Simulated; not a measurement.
# NbInI2: a trial structure relaxed, part 3 of 4

The task: take a trial cell of NbInI2 to zero force and stress.

DFT PBE, scalar-relativistic, plane waves, PAW. Earlier steps stand in the parts before.

### 4 Spin check on a coarse mesh

Input file input.yaml:

```yaml
crystal:
  lattice:
    - [1.8096275385, 1.0447889465, 10.332724921]
    - [-1.8096275385, 1.0447889465, 10.332724921]
    - [0.0, -2.089577893, 10.332724921]
  atoms:
    - { symbol: Nb, position: [0.0, 0.0, 0.0], spin: 1.0 }
    - { symbol: In, position: [0.5, 0.5, 0.5] }
    - { symbol: I, position: [0.7299480163, 0.7299480163, 0.7299480163] }
    - { symbol: I, position: [0.2700519837, 0.2700519837, 0.2700519837] }
basis:
  ecutwfc: 420
kpoints:
  mp_grid: { grid: [6, 6, 6] }
hamiltonian:
  xc: pbe
scf:
  occupations: { method: gaussian, width: 0.1 }
  lower_state_search: "off"
output:
  forces: true
  stress: true
  eigenvalues: true
  populations: true
magnetization:
  spin_polarized: true
```

Started as:

```bash
$ dft run input.yaml --threads 1 --pin off --max-ram 2560MiB --backend cpu --events-out ev --progress --plain --runs-dir out
```

The program printed, cut to the lines that bear on the results:

```text
[...]
SCF converged after 18 iterations
Magnetization: 0.0000 μB (30.0000 up, 30.0000 down)
Absolute magnetization: 0.0000 μB (∫|ρ↑−ρ↓|, with the PAW one-centre terms)
Spin contamination: 0.0000 ħ² per cell (⟨S²⟩ above its minimum at these occupations)
[...]
       -0.087311       0.000000       0.000000
        0.000000      -0.087311       0.000000
        0.000000      -0.000000       0.018734
  P = ⅓ Tr σ = -0.0520 GPa (-0.520 kbar)
--- Band table (eV; the first three rows and the last of 64) ---
[...]
--- Löwdin populations: 4 sites ---
  site symbol       q [e]    m [muB]
     0     Nb     13.0269     0.0000
     1     In     13.1640    -0.0000
     2      I     16.7918     0.0000
     3      I     16.7918     0.0000
  spilling = 0.003758 (of n_electrons = 60.000000)
```

Run time: 27 s. Hardware: 1 thread of Arm Neoverse V2, shared host; peak memory 0.51 GiB.

Site by site:

| atom | Löwdin electrons |
| --- | --- |
| Nb1 | 13.03 |
| In2 | 13.16 |
| I3 | 16.79 |
| I4 | 16.79 |

The Löwdin counts miss 0.23 of the 60 electrons, which the atomic orbitals do not span, so they are no charges.

The same cell is solved with trial moments on Nb. The largest site moment that stays is 0.00 μB and the cell's total 0.00 μB. The workflow keeps spin only above 0.25 μB on a site, so the next run goes without spin.

### 5 Full relaxation

The end of the coarse run is made exact in the group found at a tolerance of 0.06 Å and reduced to its primitive cell.

Input file input.yaml:

```yaml
crystal:
  lattice:
    - [1.8096275385, 1.0447889465, 10.332724921]
    - [-1.8096275385, 1.0447889465, 10.332724921]
    - [0.0, -2.089577893, 10.332724921]
  atoms:
    - { symbol: Nb, position: [0.0, 0.0, 0.0] }
    - { symbol: In, position: [0.5, 0.5, 0.5] }
    - { symbol: I, position: [0.7299480163, 0.7299480163, 0.7299480163] }
    - { symbol: I, position: [0.2700519837, 0.2700519837, 0.2700519837] }
basis:
  ecutwfc: 420
kpoints:
  mp_grid: { grid: [12, 12, 12] }
hamiltonian:
  xc: pbe
scf:
  occupations: { method: gaussian, width: 0.1 }
output:
  forces: true
  stress: true
  eigenvalues: true
  write_density: true
  write_potential: true
  elf: true
  volumetric_format: npy
relax:
  adjacent_minimum: "off"
  f_tol: 0.01
  max_steps: 80
  cell: { stress_tol: 0.05 }
```

Started as:

```bash
$ dft run input.yaml --threads 1 --pin off --max-ram 2560MiB --backend cpu --events-out ev --progress --plain --runs-dir out
```

The program printed:

```text
Warning: RAYON_NUM_THREADS=1 ignored (pool sized by the plan → 1); use --threads N
basis.fft_grid_basis auto: the FFT boxes are laid along the combinations [[1, -1, 0], [0, 1, 0], [0, -1, 1]] of the cell's own vectors, 3.619, 10.542 and 3.619 Å long. The dense box has 25×72×25 points. Along the cell's own vectors, as sized, it would have 72×72×72, 8.29 times as many. Of the 12 symmetry operations that the crystal satisfies within crystal.symmetry.tolerance (time reversal apart; of a slab, those that keep its plane) the dense box along the cell's own vectors carries 12, and the one as laid loses 8 of those. basis.fft_grid_basis: typed keeps the cell's own vectors: state it where this run's energies or levels are differenced outside the engine with another run's, or held beside a run that keeps those vectors. Those combinations have planes normal to reciprocal vector 3, as the cell's own vectors have. Each planar average written beside output.write_density, output.write_potential has a row for each plane of the box: 25. The volumetric files lie along those combinations, not along the cell's own vectors: a cube or XSF file states them, and fields.json those of NumPy files.
Engine: dft, aarch64-unknown-linux-gnu
Pseudopotentials: kind: paw
Pseudopotential: Nb, paw, valence charge 13, recommended cutoff 420 eV (normal), Nb.paw
Pseudopotential: In, paw, valence charge 13, recommended cutoff 420 eV (normal), In.paw
Pseudopotential: I, paw, valence charge 17, recommended cutoff 420 eV (normal), I.paw
Functional definition: PBE
  parameter kappa = 0.804
  parameter beta = 0.06672455060314922
  exchange = pbe_x(kappa = kappa, mu = beta*pi^2/3)
  correlation = pbe_c(beta = beta)
Crystal: 4 atoms, lattice volume = 117.215 Å³
Basis set: ecut = 420 eV, 2267 PW (Γ), FFT grids on a1−a2, a2, −a2+a3, exchange–correlation on 50×144×50 points (8 copies of the dense FFT grid, shifted against one another)
Bands: 36, of which v1, the nominal top of the filled ones, is band 30 counted from 1 (29 counted from 0)
Symmetry: 12 space group operations
Space group: R-3m (ITA 166), of the structure as read, at distance tolerance 4.9e-5 Å
k-points: 189 of 1728
Non-local potential: Nb, projectors of the file, l = 0: 3, l = 1: 2, l = 2: 2, l = 3: 1
Non-local potential: In, projectors of the file, l = 0: 2, l = 1: 2, l = 2: 2, l = 3: 2
Non-local potential: I, projectors of the file, l = 0: 2, l = 1: 2, l = 2: 2, l = 3: 2
PAW form: soft (Blöchl's): semilocal exchange-correlation on the pseudo side does not see the compensation charge
PAW one-centre angular grid: Nb, 590 points (default); XC on 64 Gauss nodes
PAW one-centre angular grid: In, 590 points (default); XC on 64 Gauss nodes
PAW one-centre angular grid: I, 590 points (default); XC on 64 Gauss nodes
Initial density: superposition of atomic densities (neutral atoms: chi_scale 0, normalization atom), corrected by the library's trained network
Initial wavefunctions: pseudopotential atomic-orbital guess
Functional: x = pbe(κ = 0.804, μ = 0.2195149727645171), c = pbe(β = 0.06672455060314922)
SCF iter   1: F=—  HF=-25176.031077 eV  |F-HF|=—  |Δ(HF+E_count)|=         —  Δρ=4.20e-3  dr2=2.23e-1  ethr=1.77e-3  ⟨swp⟩=7.6  Hψ=29854  notcnv=0
preconditioner: auto → Kerker (q_TF=auto, 2.440 Å⁻¹)  [metal: Δε(μ)=0.001 eV  Ē_g=10.432 eV  σ=0.100 eV  W_gap=0.01  n_scr=32 (ndim 8)  ℏωp=19.4 eV  f_vac=0.004  D(μ)=1.59/eV (n_scr^D=4)]
SCF iter   2: F=—  HF=-25176.021352 eV  |F-HF|=—  |Δ(HF+E_count)|=   9.73e-3  Δρ=2.39e-3  dr2=5.44e-2  ethr=3.71e-4  ⟨swp⟩=1.8  Hψ=8782  notcnv=0  defer=3
SCF iter   3: F=—  HF=-25176.017063 eV  |F-HF|=—  |Δ(HF+E_count)|=   4.29e-3  Δρ=1.29e-3  dr2=7.94e-3  ethr=9.07e-5  ⟨swp⟩=1.1  Hψ=6626  notcnv=0  defer=4
SCF iter   4: F=—  HF=-25176.015712 eV  |F-HF|=—  |Δ(HF+E_count)|=   1.35e-3  Δρ=3.24e-4  dr2=2.51e-4  ethr=1.32e-5  ⟨swp⟩=2.0  Hψ=8242  notcnv=0  defer=4
SCF iter   5: F=—  HF=-25176.015725 eV  |F-HF|=—  |Δ(HF+E_count)|=   1.30e-5  Δρ=1.16e-4  dr2=2.27e-5  ethr=4.18e-7  ⟨swp⟩=2.0  Hψ=8690  notcnv=0  defer=4
SCF iter   6: F=—  HF=-25176.015726 eV  |F-HF|=—  |Δ(HF+E_count)|=   1.31e-6  Δρ=3.57e-5  dr2=2.65e-6  ethr=3.79e-8  ⟨swp⟩=2.2  Hψ=12189  notcnv=0  defer=52
SCF iter   7: F=—  HF=-25176.015727 eV  |F-HF|=—  |Δ(HF+E_count)|=   5.35e-7  Δρ=1.09e-5  dr2=3.32e-7  ethr=4.41e-9  ⟨swp⟩=2.0  Hψ=9031  notcnv=0  defer=52
SCF iter   8: F=-25176.015727 eV  HF=-25176.015727 eV  |F-HF|=4.70e-9  |Δ(HF+E_count)|=   6.94e-8  Δρ=3.20e-6  dr2=1.72e-8  ethr=1.67e-10  ⟨swp⟩=15.3  Hψ=50165  notcnv=0
SCF 1 converged in 8 iterations: F = -25176.015727 eV  dr2 = 1.72e-8
relax step   1: F+E_penalty+E_count = -25176.01572659 eV  Δ(F+E_penalty+E_count) = +0.000e0 eV  max|allowed force component| = 5.719e-2 eV/Å  Δτ_max = 0.0000 Å  P = -0.084 GPa  Ω = 117.215 Å³  (8 SCF iters, dr2 threshold 1.00e-7 eV, accepted)
Crystal: 4 atoms, lattice volume = 117.105 Å³
Basis set: ecut = 420 eV, 2255 PW (Γ), FFT grids on a1−a2, a2, −a2+a3, exchange–correlation on 50×144×50 points (8 copies of the dense FFT grid, shifted against one another)
Initial density: handed on by an earlier stage of this run
Initial wavefunctions: those handed on with the density
iter 1 solved again at ethr=2.09e-5 eV; its pass at ethr=3.10e-3 eV (dr2=1.25e-2 eV) is discarded
SCF iter   1: F=—  HF=-25176.017445 eV  |F-HF|=—  |Δ(HF+E_count)|=         —  Δρ=1.01e-3  dr2=1.25e-2  ethr=2.09e-5  ⟨swp⟩=2.7  Hψ=30251  notcnv=0
preconditioner: auto → Kerker (q_TF=auto, 2.441 Å⁻¹)  [metal: Δε(μ)=0.007 eV  Ē_g=10.425 eV  σ=0.100 eV  W_gap=0.04  n_scr=32 (ndim 8)  ℏωp=19.4 eV  f_vac=0.006  D(μ)=1.79/eV (n_scr^D=4)]
SCF iter   2: F=—  HF=-25176.016917 eV  |F-HF|=—  |Δ(HF+E_count)|=   5.28e-4  Δρ=5.50e-4  dr2=4.71e-3  ethr=2.09e-5  ⟨swp⟩=1.1  Hψ=6815  notcnv=0
SCF iter   3: F=—  HF=-25176.016571 eV  |F-HF|=—  |Δ(HF+E_count)|=   3.46e-4  Δρ=1.49e-4  dr2=1.54e-4  ethr=7.85e-6  ⟨swp⟩=1.0  Hψ=6808  notcnv=0
SCF iter   4: F=—  HF=-25176.016562 eV  |F-HF|=—  |Δ(HF+E_count)|=   9.21e-6  Δρ=5.92e-5  dr2=1.08e-5  ethr=2.56e-7  ⟨swp⟩=2.0  Hψ=9750  notcnv=0
SCF iter   5: F=—  HF=-25176.016560 eV  |F-HF|=—  |Δ(HF+E_count)|=   1.19e-6  Δρ=2.61e-5  dr2=1.34e-6  ethr=1.80e-8  ⟨swp⟩=2.0  Hψ=12272  notcnv=0
SCF iter   6: F=-25176.016560 eV  HF=-25176.016560 eV  |F-HF|=6.38e-9  |Δ(HF+E_count)|=   4.75e-8  Δρ=6.21e-6  dr2=6.85e-8  ethr=3.41e-10  ⟨swp⟩=12.3  Hψ=51985  notcnv=0
SCF 2 converged in 6 iterations: F = -25176.016560 eV  dr2 = 6.85e-8
relax step   2: F+E_penalty+E_count = -25176.01656028 eV  Δ(F+E_penalty+E_count) = -8.337e-4 eV  max|allowed force component| = 2.364e-2 eV/Å  Δτ_max = 0.0121 Å  P = +0.232 GPa  Ω = 117.105 Å³  energy of the carried Pulay correction = +1.705e-5 eV  (6 SCF iters, dr2 threshold 2.04e-7 eV, accepted)
Crystal: 4 atoms, lattice volume = 117.844 Å³
Basis set: ecut = 420 eV, 2279 PW (Γ), FFT grids on a1−a2, a2, −a2+a3, exchange–correlation on 50×144×50 points (8 copies of the dense FFT grid, shifted against one another)
iter 1 solved again at ethr=1.07e-5 eV; its pass at ethr=3.10e-3 eV (dr2=6.39e-3 eV) is discarded
SCF iter   1: F=—  HF=-25176.017800 eV  |F-HF|=—  |Δ(HF+E_count)|=         —  Δρ=8.65e-4  dr2=6.58e-3  ethr=1.07e-5  ⟨swp⟩=2.7  Hψ=32427  notcnv=0
preconditioner: auto → Kerker (q_TF=auto, 2.438 Å⁻¹)  [metal: Δε(μ)=0.003 eV  Ē_g=10.409 eV  σ=0.100 eV  W_gap=0.02  n_scr=32 (ndim 8)  ℏωp=19.3 eV  f_vac=0.007  D(μ)=1.85/eV (n_scr^D=4)]
SCF iter   2: F=—  HF=-25176.017427 eV  |F-HF|=—  |Δ(HF+E_count)|=   3.73e-4  Δρ=4.38e-4  dr2=1.98e-3  ethr=1.07e-5  ⟨swp⟩=1.2  Hψ=6837  notcnv=0
SCF iter   3: F=—  HF=-25176.017260 eV  |F-HF|=—  |Δ(HF+E_count)|=   1.67e-4  Δρ=8.48e-5  dr2=4.40e-5  ethr=3.29e-6  ⟨swp⟩=1.4  Hψ=6901  notcnv=0
SCF iter   4: F=—  HF=-25176.017264 eV  |F-HF|=—  |Δ(HF+E_count)|=   3.66e-6  Δρ=4.06e-5  dr2=3.92e-6  ethr=7.33e-8  ⟨swp⟩=2.0  Hψ=10467  notcnv=0
SCF iter   5: F=—  HF=-25176.017263 eV  |F-HF|=—  |Δ(HF+E_count)|=   1.36e-7  Δρ=1.54e-5  dr2=7.23e-7  ethr=6.53e-9  ⟨swp⟩=2.7  Hψ=12308  notcnv=0
SCF iter   6: F=-25176.017263 eV  HF=-25176.017263 eV  |F-HF|=6.56e-9  |Δ(HF+E_count)|=   2.74e-8  Δρ=3.29e-6  dr2=2.38e-8  ethr=6.55e-10  ⟨swp⟩=11.9  Hψ=49646  notcnv=0
SCF 3 converged in 6 iterations: F = -25176.017263 eV  dr2 = 2.38e-8
relax step   3: F+E_penalty+E_count = -25176.01726340 eV  Δ(F+E_penalty+E_count) = -7.031e-4 eV  max|allowed force component| = 4.596e-3 eV/Å  Δτ_max = 0.0075 Å  P = +0.062 GPa  Ω = 117.844 Å³  energy of the carried Pulay correction = -9.658e-5 eV  (6 SCF iters, dr2 threshold 3.93e-7 eV, accepted)
Crystal: 4 atoms, lattice volume = 118.196 Å³
iter 1 solved again at ethr=3.58e-6 eV; its pass at ethr=3.10e-3 eV (dr2=2.15e-3 eV) is discarded
SCF iter   1: F=—  HF=-25176.017480 eV  |F-HF|=—  |Δ(HF+E_count)|=         —  Δρ=4.86e-4  dr2=2.21e-3  ethr=3.58e-6  ⟨swp⟩=2.8  Hψ=31581  notcnv=0
preconditioner: auto → Kerker (q_TF=auto, 2.437 Å⁻¹)  [metal: Δε(μ)=0.011 eV  Ē_g=10.401 eV  σ=0.100 eV  W_gap=0.06  n_scr=32 (ndim 8)  ℏωp=19.3 eV  f_vac=0.007  D(μ)=1.88/eV (n_scr^D=4)]
SCF iter   2: F=—  HF=-25176.017363 eV  |F-HF|=—  |Δ(HF+E_count)|=   1.17e-4  Δρ=2.44e-4  dr2=6.71e-4  ethr=3.58e-6  ⟨swp⟩=1.0  Hψ=6804  notcnv=0
SCF iter   3: F=—  HF=-25176.017311 eV  |F-HF|=—  |Δ(HF+E_count)|=   5.13e-5  Δρ=4.66e-5  dr2=1.49e-5  ethr=1.12e-6  ⟨swp⟩=1.1  Hψ=6815  notcnv=0
SCF iter   4: F=—  HF=-25176.017320 eV  |F-HF|=—  |Δ(HF+E_count)|=   8.55e-6  Δρ=2.21e-5  dr2=1.12e-6  ethr=2.48e-8  ⟨swp⟩=2.0  Hψ=10216  notcnv=0
SCF iter   5: F=—  HF=-25176.017320 eV  |F-HF|=—  |Δ(HF+E_count)|=   5.40e-9  Δρ=8.40e-6  dr2=2.27e-7  ethr=1.86e-9  ⟨swp⟩=2.7  Hψ=12141  notcnv=0
SCF iter   6: F=-25176.017320 eV  HF=-25176.017320 eV  |F-HF|=1.99e-9  |Δ(HF+E_count)|=   1.63e-8  Δρ=1.90e-6  dr2=8.10e-9  ethr=6.13e-11  ⟨swp⟩=9.5  Hψ=48382  notcnv=0
SCF 4 converged in 6 iterations: F = -25176.017320 eV  dr2 = 8.10e-9
relax step   4: F+E_penalty+E_count = -25176.01731972 eV  Δ(F+E_penalty+E_count) = -5.632e-5 eV  max|allowed force component| = 3.356e-4 eV/Å  Δτ_max = 0.0045 Å  P = +0.003 GPa  Ω = 118.196 Å³  energy of the carried Pulay correction = -1.505e-4 eV  (6 SCF iters, dr2 threshold 3.68e-8 eV, accepted)
Initial wavefunctions: pseudopotential atomic-orbital guess (no wavefunctions were taken with the density)
iter 1 solved again at ethr=7.69e-7 eV; its pass at ethr=3.10e-3 eV (dr2=4.61e-4 eV) is discarded
SCF iter   1: F=—  HF=-25176.016048 eV  |F-HF|=—  |Δ(HF+E_count)|=         —  Δρ=2.84e-4  dr2=2.83e-6  ethr=7.69e-7  ⟨swp⟩=3.2  Hψ=47067  notcnv=0
preconditioner: auto → Kerker (q_TF=auto, 2.437 Å⁻¹)  [metal: Δε(μ)=0.006 eV  Ē_g=10.397 eV  σ=0.100 eV  W_gap=0.03  n_scr=32 (ndim 8)  ℏωp=19.3 eV  f_vac=0.007  D(μ)=1.89/eV (n_scr^D=4)]
SCF iter   2: F=—  HF=-25176.017117 eV  |F-HF|=—  |Δ(HF+E_count)|=   1.07e-3  Δρ=1.44e-4  dr2=5.28e-7  ethr=4.71e-9  ⟨swp⟩=2.3  Hψ=10114  notcnv=0
SCF iter   3: F=—  HF=-25176.017469 eV  |F-HF|=—  |Δ(HF+E_count)|=   3.52e-4  Δρ=2.08e-5  dr2=4.32e-8  ethr=8.80e-10  ⟨swp⟩=2.0  Hψ=9525  notcnv=0
SCF iter   4: F=—  HF=-25176.017477 eV  |F-HF|=—  |Δ(HF+E_count)|=   7.36e-6  Δρ=1.87e-6  dr2=8.62e-9  ethr=7.19e-11  ⟨swp⟩=2.0  Hψ=8417  notcnv=0
SCF iter   5: F=—  HF=-25176.017477 eV  |F-HF|=—  |Δ(HF+E_count)|=   4.09e-8  Δρ=4.39e-7  dr2=1.54e-9  ethr=1.44e-11  ⟨swp⟩=2.0  Hψ=7852  notcnv=0
SCF iter   6: F=—  HF=-25176.017477 eV  |F-HF|=—  |Δ(HF+E_count)|=  1.64e-10  Δρ=1.20e-7  dr2=9.03e-11  ethr=2.57e-12  ⟨swp⟩=2.0  Hψ=7926  notcnv=0
SCF iter   7: F=-25176.017477 eV  HF=-25176.017477 eV  |F-HF|=3.64e-12  |Δ(HF+E_count)|=    0.00e0  Δρ=3.09e-8  dr2=2.28e-12  ethr=1.00e-12  ⟨swp⟩=8.0  Hψ=33611  notcnv=0
SCF 5 converged in 7 iterations: F = -25176.017477 eV  dr2 = 2.28e-12
relax step   5: F+E_penalty+E_count = -25176.01747687 eV  Δ(F+E_penalty+E_count) = -1.571e-4 eV  max|allowed force component| = 3.412e-4 eV/Å  Δτ_max = 0.0000 Å  P = +0.003 GPa  Ω = 118.196 Å³  stress off target by 4.55e-3 GPa  SCF on the basis re-selected at this cell (its energy is not comparable with the rows above)  (7 SCF iters)
basis re-selected at this cell: Δ(F+E_penalty+E_count) = -1.571e-4 eV, ΔP = -0.001 GPa vs the last step (what re-selecting the basis moved, of the pressure what is left beyond the Pulay correction that the steps carried, after the strain that the cell walked since its last selection, with what the two solves' SCF thresholds leave and, on support functions, any second-order correction that the steps lacked; it is no measure of the basis error at this ecutwfc). This SCF's stress stands 4.55e-3 GPa from its target on what of the cell is left free (relax.cell.stress_tol is 5.00e-2 GPa) and its largest allowed force component is 3.41e-4 eV/Å (relax.f_tol is 1.00e-2 eV/Å): within both
SCF converged after 7 iterations
Free energy (F): -25176.017477 eV
Harris-Foulkes:  -25176.017477 eV  (|F-HF|=3.64e-12)
Internal energy: -25176.008035 eV  (E = F + TS)
E sigma→0 (E₀):  -25176.012756 eV
Entropy (-TS):   -0.009442 eV (-2.360 meV/atom)
Fermi energy:    10.708585 eV
--- Per-component energies (eV) ---
  E_band       = -864.331726
  E_kinetic    = 1010.935854
  E_local      = -6641.218147  (includes V_loc(G=0)·N_el)
  E_nonlocal   = 305.476590
  E_hartree    = 3132.860652
  E_xc         = -646.427390
  E_vxc        = -568.524271  (∫ρ·V_xc dr)
  E_paw        = -16856.731904  (= ΣΔE_a)
  E_vpaw       = -1236.722981  (= ΣTr[D̂ρ^β])
  E_aug_tail   = 0.000017  (compensation charges beyond the density's cutoff)
  E_ewald      = -5480.903706
  E_smearing   = -0.009442  (= −TS)
  E_closure    = 0.000000  (closes the sum)
  Σ components = -25176.017477   (vs F -25176.017477, Δ=0.00e0)
--- Forces (eV/Å), atoms counted from 1 ---
  atom   1  Nb    -0.00000000    -0.00000000     0.00000000
  atom   2  In     0.00000000     0.00000000     0.00000000
  atom   3  I      0.00000000     0.00000000    -0.00034124
  atom   4  I     -0.00000000    -0.00000000     0.00034124
  max |Σ_I F_I| component: 2.63e-31 eV/Å
--- Stress (GPa, compression-positive) ---
        0.001532       0.000000       0.000000
        0.000000       0.001532       0.000000
        0.000000       0.000000       0.004554
  P = ⅓ Tr σ = 0.0025 GPa (0.025 kbar)
--- Band table (eV; the first three rows and the last of 189) ---
  k-point 0: bands = ["-44.9815", "-35.9018", "-35.9017", "-35.8950", "-35.8950", "-35.8950", "-35.8950", "-35.8672", "-35.8672", "-35.8671", "-35.8671", "-21.1712", "-20.9628", "-20.9628", "-4.6861", "-4.2519", "-4.0287", "-3.9146", "-3.9146", "-3.9060", "-3.9060", "3.2266", "5.1267", "5.7412", "7.5973", "7.5973", "9.1410", "9.1410", "9.4612", "10.3492", "10.3492", "11.7358", "12.2781", "12.2781", "14.5267", "15.0133"]
  k-point 1: bands = ["-44.9808", "-35.9016", "-35.9015", "-35.8951", "-35.8951", "-35.8950", "-35.8950", "-35.8671", "-35.8671", "-35.8668", "-35.8667", "-21.1687", "-20.9733", "-20.9652", "-4.6142", "-4.2054", "-4.0220", "-3.9161", "-3.9097", "-3.9076", "-3.9045", "3.3349", "5.2046", "5.7235", "7.4384", "7.5799", "8.4103", "8.8977", "9.6036", "10.4286", "10.5620", "11.4424", "12.2545", "12.4349", "14.8550", "15.5059"]
  k-point 2: bands = ["-44.9788", "-35.9011", "-35.9010", "-35.8956", "-35.8953", "-35.8952", "-35.8950", "-35.8671", "-35.8671", "-35.8656", "-35.8656", "-21.1621", "-21.0017", "-20.9718", "-4.4097", "-4.0787", "-4.0040", "-3.9183", "-3.9136", "-3.9107", "-3.8781", "3.6518", "5.3844", "5.6824", "7.0213", "7.1782", "7.4972", "8.4840", "9.5839", "10.4090", "10.9153", "11.2353", "12.2453", "12.7798", "14.8610", "15.4794"]
  k-point 188: bands = ["-44.9815", "-35.9018", "-35.9017", "-35.8950", "-35.8950", "-35.8949", "-35.8949", "-35.8672", "-35.8672", "-35.8671", "-35.8671", "-21.1712", "-20.9628", "-20.9628", "-4.6739", "-4.2837", "-4.0102", "-3.9146", "-3.9146", "-3.9060", "-3.9060", "3.6751", "3.9812", "6.8992", "7.5967", "7.5967", "8.8888", "9.1430", "9.1430", "10.3492", "10.3492", "11.4401", "12.2732", "12.2732", "15.0206", "15.5733"]
--- Relaxed structure (4 steps of the walk, 4 accepted, 1 SCFs on fresh bases) ---
  F+E_penalty+E_count = -25176.01747687 eV   max|allowed force component| = 3.412e-4 eV/Å   (the final SCF, on the basis selected at the relaxed cell)
  cell:  # Å, volume = 118.1963 Å³
    - [1.8081052440876486, 1.0439100493971767, 10.436763548520009]
    - [-1.8081052440876486, 1.0439100493971767, 10.436763548520009]
    - [-2.9273135685193447e-33, -2.0878200987943556, 10.436763548520009]
  atoms:
    - { symbol: Nb, position: [6.995264597189262e-21, 6.995264597189405e-21, 6.995264597189235e-21] }
    - { symbol: In, position: [0.5, 0.5, 0.5000000000000001] }
    - { symbol: I, position: [0.7291742098215529, 0.7291742098215529, 0.7291742098215529] }
    - { symbol: I, position: [0.2708257901784471, 0.2708257901784471, 0.2708257901784471] }
```

It took 3.4 min on 1 thread of Arm Neoverse V2, shared host; peak memory 0.81 GiB.

Step by step:

```
step  E - E(step 1) (eV/cell)  largest force component (eV/Å)  pressure (GPa)  volume (Å³)
   1                   0.0000                          0.0572           -0.08       117.22
   2                  -0.0008                          0.0236            0.23       117.10
   3                  -0.0015                          0.0046            0.06       117.84
   4                  -0.0016                          0.0003            0.00       118.20
   5                  -0.0017                          0.0003            0.00       118.20
```

Step 1 is the start. Step 5 repeats the geometry before it on a plane-wave basis chosen anew for that cell, so its energy need not be comparable with the rows above.

Lengths and angles in the start's conventional setting:

|  | before | after | change |
| --- | --- | --- | --- |
| a (Å) | 3.619 | 3.616 | -0.1 % |
| b (Å) | 3.619 | 3.616 | -0.1 % |
| c (Å) | 30.998 | 31.310 | +1.0 % |
| volume (Å³/atom) | 29.30 | 29.55 | +0.8 % |
| shortest distance (Å) | 2.866 | 2.862 | -0.2 % |
| space group (0.01 Å) | R-3m | R-3m | same |

Forces and stress were held to the start's 12 operations: a distortion of lower symmetry was not tested.

Axes a, b and c in the maps are those of this run's conventional cell (a, b, c = 3.616, 3.616, 31.310 Å).

Density in a lattice plane of the grid's cell (edges 3.62 and 31.31 Å, at 0.000 of the third edge), which holds Nb and In and I.

Ten even steps from ' ' (0.02 e/Å³) to '@' (12.88 e/Å³):
```
            
            
            
            
::          
            
            
            
            
@@::      ::
            
            
            
            
::          
            
            
            
            
--::      ::
```
Columns run along the first of these edges and rows up along the second, over one cell in 6 and 20 even steps from the bottom left corner. Atoms in the plane (fractional): Nb at (0.00, 0.00), In at (1.00, 0.50), I at (1.00, 0.73), I at (1.00, 0.27).

ELF in the same plane.

Ten even steps from '0' (0.00) to '9' (0.78):
```
138883
004640
233333
012321
688088
675157
221122
028882
211111
013331
211111
028882
222112
675157
688088
012321
233333
004640
138883
092429
```
Columns run along the first of these edges and rows up along the second, over one cell in 6 and 20 even steps from the bottom left corner. Atoms in the plane (fractional): Nb at (0.00, 0.00), In at (1.00, 0.50), I at (1.00, 0.73), I at (1.00, 0.27).

Both are smooth fields of the valence electrons: close to the nuclei they are not physical.

Maxima of ELF outside the ion cores: 0.74 beside I, off the lines to its neighbours, 1.3 Å from I; 0.72 on the I–Nb line, 1.2 Å from I.

(Continued in part 4 of 4.)
